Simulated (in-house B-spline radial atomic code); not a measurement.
# Rf⁴⁺: excited configurations

Wanted: excitation energies of Rf⁴⁺ as differences of total energies (ΔSCF).

Program: in-house B-spline radial atomic code version 1. Level of theory: scalar-relativistic (spin-free one-electron X2C) CAM-B3LYP, spin-polarised, spherical density, exact exchange averaged over the configuration, Fermi nucleus, basis-set limit. These are calculated values, not measurements, unless marked.

## Step 1: The atom as given

- element: rutherfordium (Z = 104)
- charge: +4
- electrons: 100
- configuration: [Rn] 5f14
- Hamiltonian: scalar-relativistic (X2C)
- nucleus: Fermi, rms radius 5.953 fm

The outer shells:

[Rn] 5f14
```
[Rn] core
5f [↑↓][↑↓][↑↓][↑↓][↑↓][↑↓][↑↓]
```

Where spins are not typed, each open shell is filled with up spins first.

## Step 2: Reference run

Settings of the run:

```ini
Z = 104
electrons = 100.0
configuration = [Rn] 5f14
hamiltonian = x2c
method = camb3lyp
spin_polarised = True
nucleus = fermi
rms_radius = 5.953235317554127
mass_number = 267
atomic_mass = 267.121787
speed_of_light = 137.035999084
exact_exchange = averaged over the configuration
```

Started as:

```sh
$ python run_scf.py task.json out
```

The settings of every run stand in task.json; they run in order.

Results of the run (chosen fields of its result record, rounded):

```text
{
  "status": "converged",
  "scf [iteration, energy, orbital gradient]": [
    [1, -38518.4708983, 2.38],
    [2, -38524.0088152, 0.384],
    [3, -38527.3251961, 0.116],
    [4, -38527.4334359, 0.0393],
    [5, -38527.4436423, 0.0118],
    [6, -38527.4453184, 0.00329],
    [7, -38527.445459, 0.0019],
    [8, -38527.4455721, 7.96e-05],
    [9, -38527.4455723, 3.89e-06],
    [10, -38527.4455723, 7.23e-07]
  ],
  "energy [hartree]": {"total": -38527.4455723, "kinetic": 51182.7725054, "nuclear": -103102.74532, "coulomb": 14010.1865711, "exact_exchange": -123.264055347, "xc": -494.395273809},
  "orbitals [hartree, bohr; up spins, the down spins are equal]": [
    ["name", "occ", "eps", "<r>", "<r^2>", "<1/r>", "r_max"],
    ["1s up", 1.0, -5771.2721, 0.010219, 0.00015545, 188.89, 0.0052146],
    ["2s up", 1.0, -1135.8933, 0.045936, 0.0025806, 46.3, 0.039204],
    ["2p up", 3.0, -907.12467, 0.044685, 0.0024737, 29.432, 0.034099],
    ["3s up", 1.0, -299.51376, 0.12131, 0.017026, 15.864, 0.11309],
    ["3p up", 3.0, -237.35596, 0.12785, 0.019109, 11.494, 0.11815],
    ["3d up", 5.0, -188.63181, 0.11859, 0.016438, 10.1, 0.097844],
    ["4s up", 1.0, -83.082495, 0.26126, 0.077261, 6.5974, 0.25095],
    ["4p up", 3.0, -62.721472, 0.28535, 0.092651, 5.1206, 0.27261],
    ["4d up", 5.0, -44.350259, 0.2968, 0.10133, 4.4905, 0.27685],
    ["5s up", 1.0, -20.955586, 0.52673, 0.31049, 2.9437, 0.50679],
    ["5p up", 3.0, -14.285101, 0.59698, 0.40035, 2.3483, 0.5672],
    ["4f up", 7.0, -26.981805, 0.28526, 0.094196, 4.1209, 0.2352],
    ["5d up", 5.0, -7.8917395, 0.69003, 0.54082, 1.9441, 0.63324],
    ["6s up", 1.0, -4.4231021, 1.1443, 1.4623, 1.2124, 1.0511],
    ["6p up", 3.0, -2.7807357, 1.4169, 2.2505, 0.91996, 1.2676],
    ["5f up", 7.0, -2.2089837, 0.93007, 1.0327, 1.4156, 0.74241]
  ],
  "sum_r [bohr^k]": {"-1": 1062.362, "1": 47.11912, "2": 42.69207}
}
```

Wall time 1.5 s (1 thread, shared host).

## Step 3: Run with [Xe] 4f13 5d10 5f14 6s2 6p6 6d1

Changes to the settings of step 2:

```diff
@@ -2,3 +2,3 @@
 electrons = 100.0
-configuration = [Rn] 5f14
+configuration = [Xe] 4f13 5d10 5f14 6s2 6p6 6d1
 hamiltonian = x2c
```

Main fields:

```text
{
  "status": "converged",
  "scf [iteration, energy, orbital gradient]": [
    [1, -38489.7480775, 2.38],
    [2, -38495.1013072, 0.529],
    [3, -38501.5030181, 0.118],
    [4, -38501.6262761, 0.0419],
    [5, -38501.6401494, 0.0135],
    [6, -38501.6420078, 0.00136],
    [7, -38501.6420222, 0.000957],
    [8, -38501.6420442, 9.42e-05],
    [9, -38501.6420444, 4.09e-06],
    [10, -38501.6420444, 4.94e-07]
  ],
  "energy [hartree]": {"total": -38501.6420444, "kinetic": 51161.7591818, "nuclear": -102966.034544, "coulomb": 13917.7282848, "exact_exchange": -122.334721655, "xc": -492.760245478},
  "orbitals [hartree, bohr; first row names the columns]": [
    ["name", "occ", "eps", "<r>"],
    ["1s up", 1.0, -5772.6141, 0.010219],
    ["1s down", 1.0, -5772.6142, 0.010219],
    ["2s up", 1.0, -1137.3191, 0.045938],
    ["2s down", 1.0, -1137.3154, 0.045938],
    ["2p up", 3.0, -908.5479, 0.044688],
    ["2p down", 3.0, -908.54398, 0.044687],
    ["3s up", 1.0, -301.05683, 0.12131],
    ["3s down", 1.0, -300.99731, 0.12129],
    ["3p up", 3.0, -238.89656, 0.12784],
    ["3p down", 3.0, -238.82795, 0.12782],
    ["3d up", 5.0, -190.16955, 0.11859],
    ["3d down", 5.0, -190.10619, 0.11856],
    ["4s up", 1.0, -84.356698, 0.26068],
    ["4s down", 1.0, -84.260889, 0.26071],
    ["4p up", 3.0, -63.914507, 0.28443],
    ["4p down", 3.0, -63.823923, 0.2845],
    ["4d up", 5.0, -45.508509, 0.29538],
    ["4d down", 5.0, -45.411251, 0.2955],
    ["5s up", 1.0, -21.552776, 0.52301],
    ["5s down", 1.0, -21.525365, 0.5233],
    ["5p up", 3.0, -14.788816, 0.59162],
    ["5p down", 3.0, -14.769001, 0.59198],
    ["4f up", 7.0, -28.20901, 0.28297],
    ["4f down", 6.0, -28.118734, 0.28349],
    ["5d up", 5.0, -8.3111723, 0.68048],
    ["5d down", 5.0, -8.2957427, 0.68092],
    ["5f up", 7.0, -2.5100386, 0.89071],
    ["5f down", 7.0, -2.4948379, 0.88951],
    ["6s up", 1.0, -4.6292414, 1.128],
    ["6s down", 1.0, -4.6122041, 1.1261],
    ["6p up", 3.0, -2.9388032, 1.3887],
    ["6p down", 3.0, -2.9103486, 1.3853],
    ["6d up", 1.0, -1.5186838, 1.968]
  ],
  "sum_r [bohr^k]": {"-1": 1061.055, "1": 47.84979, "2": 44.77369},
  "energy_minus_base [hartree]": 25.8035279
}
```

Wall time 1.6 s (1 thread, shared host).

energy_minus_base is the energy less that of the reference run.

## Step 4: Configuration [Rn] 5f13 7p1

Changes to the settings of step 3:

```diff
@@ -2,3 +2,3 @@
 electrons = 100.0
-configuration = [Xe] 4f13 5d10 5f14 6s2 6p6 6d1
+configuration = [Rn] 5f13 7p1
 hamiltonian = x2c
```

Main fields:

```text
{
  "status": "converged",
  "scf [iteration, energy, orbital gradient]": [
    [1, -38516.0561109, 2.38],
    [2, -38522.6556355, 0.397],
    [3, -38526.1313887, 0.115],
    [4, -38526.246951, 0.041],
    [5, -38526.2592322, 0.0148],
    [6, -38526.2609857, 0.00129],
    [7, -38526.2609991, 0.00043],
    [8, -38526.2610039, 7.42e-05],
    [9, -38526.2610041, 2.29e-06],
    [10, -38526.2610041, 5.45e-07]
  ],
  "energy [hartree]": {"total": -38526.2610041, "kinetic": 51182.6531574, "nuclear": -103061.831773, "coulomb": 13969.6489485, "exact_exchange": -122.865572223, "xc": -493.865764405},
  "orbitals [hartree, bohr; first row names the columns]": [
    ["name", "occ", "eps", "<r>"],
    ["1s up", 1.0, -5771.6716, 0.010219],
    ["1s down", 1.0, -5771.671, 0.010219],
    ["2s up", 1.0, -1136.3102, 0.045936],
    ["2s down", 1.0, -1136.3096, 0.045936],
    ["2p up", 3.0, -907.54118, 0.044686],
    ["2p down", 3.0, -907.54034, 0.044686],
    ["3s up", 1.0, -299.95081, 0.12131],
    ["3s down", 1.0, -299.94237, 0.12131],
    ["3p up", 3.0, -237.79346, 0.12785],
    ["3p down", 3.0, -237.78408, 0.12785],
    ["3d up", 5.0, -189.06842, 0.11859],
    ["3d down", 5.0, -189.05995, 0.11859],
    ["4s up", 1.0, -83.514913, 0.26125],
    ["4s down", 1.0, -83.509251, 0.26125],
    ["4p up", 3.0, -63.152506, 0.28534],
    ["4p down", 3.0, -63.14759, 0.28534],
    ["4d up", 5.0, -44.781121, 0.2968],
    ["4d down", 5.0, -44.775674, 0.29678],
    ["5s up", 1.0, -21.388674, 0.52657],
    ["5s down", 1.0, -21.363311, 0.52638],
    ["5p up", 3.0, -14.713526, 0.59644],
    ["5p down", 3.0, -14.681635, 0.59621],
    ["4f up", 7.0, -27.41613, 0.28523],
    ["4f down", 7.0, -27.406551, 0.28527],
    ["5d up", 5.0, -8.3086389, 0.68806],
    ["5d down", 5.0, -8.2691136, 0.68783],
    ["6s up", 1.0, -4.7532185, 1.1297],
    ["6s down", 1.0, -4.7264442, 1.1316],
    ["6p up", 3.0, -3.0532788, 1.3828],
    ["6p down", 3.0, -3.0340831, 1.3861],
    ["5f up", 7.0, -2.5837274, 0.90649],
    ["5f down", 6.0, -2.5540203, 0.90834],
    ["7p up", 1.0, -1.147373, 3.115]
  ],
  "sum_r [bohr^k]": {"-1": 1061.97, "1": 48.76076, "2": 50.87452},
  "energy_minus_base [hartree]": 1.18456823
}
```

It took 1.8 s on 1 thread, shared host.

## Step 5: [Xe] 4f14 5d9 5f14 6s2 6p6 6f1

Changes to the settings of step 4:

```diff
@@ -2,3 +2,3 @@
 electrons = 100.0
-configuration = [Rn] 5f13 7p1
+configuration = [Xe] 4f14 5d9 5f14 6s2 6p6 6f1
 hamiltonian = x2c
```

Main fields:

```text
{
  "status": "converged",
  "scf [iteration, energy, orbital gradient]": [
    [1, -38508.9711427, 2.38],
    [2, -38515.5030164, 0.447],
    [3, -38519.9812858, 0.121],
    [4, -38520.1399493, 0.0433],
    [5, -38520.1591052, 0.0166],
    [6, -38520.1614256, 0.00148],
    [7, -38520.1614373, 8.15e-05],
    [8, -38520.1614375, 2.88e-05],
    [9, -38520.1614375, 1.68e-05],
    [10, -38520.1614375, 1.2e-06],
    [11, -38520.1614375, 3.18e-08]
  ],
  "energy [hartree]": {"total": -38520.1614375, "kinetic": 51176.048421, "nuclear": -103034.828967, "coulomb": 13954.9188371, "exact_exchange": -122.688006407, "xc": -493.611721711},
  "orbitals [hartree, bohr; first row names the columns]": [
    ["name", "occ", "eps", "<r>"],
    ["1s up", 1.0, -5771.9347, 0.010219],
    ["1s down", 1.0, -5771.9345, 0.010219],
    ["2s up", 1.0, -1136.5623, 0.045935],
    ["2s down", 1.0, -1136.5494, 0.045935],
    ["2p up", 3.0, -907.79412, 0.044685],
    ["2p down", 3.0, -907.78155, 0.044684],
    ["3s up", 1.0, -300.13261, 0.1213],
    ["3s down", 1.0, -300.12582, 0.1213],
    ["3p up", 3.0, -237.97377, 0.12784],
    ["3p down", 3.0, -237.96632, 0.12784],
    ["3d up", 5.0, -189.2563, 0.11858],
    ["3d down", 5.0, -189.24428, 0.11858],
    ["4s up", 1.0, -83.68669, 0.26123],
    ["4s down", 1.0, -83.672784, 0.26124],
    ["4p up", 3.0, -63.322731, 0.28531],
    ["4p down", 3.0, -63.310209, 0.28531],
    ["4d up", 5.0, -44.951331, 0.29675],
    ["4d down", 5.0, -44.935296, 0.2968],
    ["5s up", 1.0, -21.531823, 0.52613],
    ["5s down", 1.0, -21.477839, 0.5259],
    ["5p up", 3.0, -14.844257, 0.59556],
    ["5p down", 3.0, -14.777797, 0.59553],
    ["4f up", 7.0, -27.580758, 0.28518],
    ["4f down", 7.0, -27.567321, 0.28513],
    ["5d up", 5.0, -8.4226847, 0.68598],
    ["5d down", 4.0, -8.3748529, 0.68653],
    ["5f up", 7.0, -2.6669962, 0.89735],
    ["5f down", 7.0, -2.626563, 0.90236],
    ["6s up", 1.0, -4.8038936, 1.1262],
    ["6s down", 1.0, -4.788343, 1.128],
    ["6p up", 3.0, -3.0920771, 1.3778],
    ["6p down", 3.0, -3.0830682, 1.3796],
    ["6f up", 1.0, -0.76026839, 3.5191]
  ],
  "sum_r [bohr^k]": {"-1": 1061.712, "1": 49.21518, "2": 54.02431},
  "energy_minus_base [hartree]": 7.28413483
}
```

Wall time 1.8 s (1 thread, shared host).

Radial density 4πr²n(r) and radial functions P(r) = rR(r):

```tsv
r (bohr)	4πr²n	5d down	6f up
0.00160	108.3	0.0002	0.0000
0.00256	144.8	0.0007	0.0000
0.00411	171.9	0.0024	0.0000
0.00658	171.2	0.0078	0.0000
0.0105	144.2	0.0244	0.0001
0.0169	141.7	0.0726	0.0004
0.0270	197.8	0.1898	0.0021
0.0433	197.9	0.4078	0.0090
0.0693	170.9	0.5968	0.0313
0.111	203.6	0.3065	0.0808
0.178	136.9	-0.5827	0.1279
0.285	140.4	-0.6000	0.0640
0.456	58.91	0.8960	-0.1311
0.730	47.25	1.3310	-0.2072
1.17	19.44	0.4647	-0.0010
1.87	3.740	0.0463	0.3538
3.00	0.4443	0.0010	0.5989
4.80	0.1534	0.0000	0.3916
7.69	0.004293	0.0000	0.0655
12.3	1.689e-06	0.0000	0.0013
```

On the record's full grid the radial density has clear maxima near r = 0.0052, 0.034, 0.11, 0.23 bohr.

X-ray form factor of the spherical density:

```tsv
sinθ/λ (1/Å)	f (electrons)
0	100.000
0.1	96.484
0.2	88.784
0.3	79.652
0.4	70.816
0.6	57.054
0.8	47.736
1	41.005
1.4	31.577
1.8	24.688
2.5	16.837
4	10.858
6	6.324
```

(Continued in part 2 of 2.)
